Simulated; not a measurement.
A first try at a test of scalar relativity of HSZn, SMILES [SH][Zn], using the program, Python API.

Run as a notebook:

In [1]:
```python
import dft
import numpy as np
```

In [2]:
```python
geometry_ang = [
    ("S", (-0.351, 0.3583, -0.1616)),
    ("Zn", (1.4029, 0.3385, 0.8073)),
    ("H", (-1.0629, -0.7616, -0.659)),
]
molecule = dft.Crystal.molecule()
for symbol, xyz in geometry_ang:
    molecule = molecule.atom(symbol, xyz)
```

In [3]:
```python
model = molecule.functional("pbe", dispersion="d3bj").spin("collinear", total=1).forces()
# a set contracted for a scalar-relativistic Hamiltonian goes with the relativistic run
sets = {"none": "cc-pVTZ", "scalar": "cc-pVTZ-DK"}
found = {kind: model.basis(gaussian=basis).pseudopotentials(relativity=kind).run(threads=1).report for kind, basis in sets.items()}
for kind, each in found.items():
    dipole = 4.803205 * np.linalg.norm(each["charge_distribution"]["dipole_moment_e_ang"])
    print(f"{kind:7s} E = {each['free_energy_ev']:.4f} eV  dipole {dipole:.3f} D  largest force component {np.abs(each['forces_ev_ang']).max():.4f} eV/A")
print(f"relativity lowers the total energy by {found['none']['free_energy_ev'] - found['scalar']['free_energy_ev']:.3f} eV")
```
```text
Traceback (most recent call last):
  File "<cell 3>", line 1, in <module>
    model = molecule.functional("pbe", dispersion="d3bj").spin("collinear", total=1).forces()
            ^^^^^^^^^^^^^^^^^^^
AttributeError: 'Crystal' object has no attribute 'functional'
```

Why does it end like this?

The fault: settings are called on the crystal, without .calculation(). The change:

```diff
--- before
+++ after
@@
 # %%
-model = molecule.functional("pbe", dispersion="d3bj").spin("collinear", total=1).forces()
+model = molecule.calculation().functional("pbe", dispersion="d3bj").spin("collinear", total=1).forces()
 # a set contracted for a scalar-relativistic Hamiltonian goes with the relativistic run
```

Run as a notebook:

(earlier cells as before)

```python
model = molecule.calculation().functional("pbe", dispersion="d3bj").spin("collinear", total=1).forces()
# a set contracted for a scalar-relativistic Hamiltonian goes with the relativistic run
sets = {"none": "cc-pVTZ", "scalar": "cc-pVTZ-DK"}
found = {kind: model.basis(gaussian=basis).pseudopotentials(relativity=kind).run(threads=1).report for kind, basis in sets.items()}
for kind, each in found.items():
    dipole = 4.803205 * np.linalg.norm(each["charge_distribution"]["dipole_moment_e_ang"])
    print(f"{kind:7s} E = {each['free_energy_ev']:.4f} eV  dipole {dipole:.3f} D  largest force component {np.abs(each['forces_ev_ang']).max():.4f} eV/A")
print(f"relativity lowers the total energy by {found['none']['free_energy_ev'] - found['scalar']['free_energy_ev']:.3f} eV")
```

    none    E = -59260.5351 eV  dipole 1.145 D  largest force component 3.9535 eV/A
    scalar  E = -59739.5946 eV  dipole 1.104 D  largest force component 3.7688 eV/A
    relativity lowers the total energy by 479.060 eV

Notes:
- Total energies depend on the basis set; only differences at equal settings carry meaning.
- The geometry is a force-field or estimated start, not a minimum of this method. The basis set changes with the Hamiltonian (a set recontracted for scalar relativity), and most of the change in the total lies in the cores.
- The run takes the species as open-shell (spin multiplicity 2), which needn't be its ground state.
- Hardware and time: 8.5 s on 1 thread of Arm Neoverse V1, with other jobs on the host, peak memory 0.24 GiB.
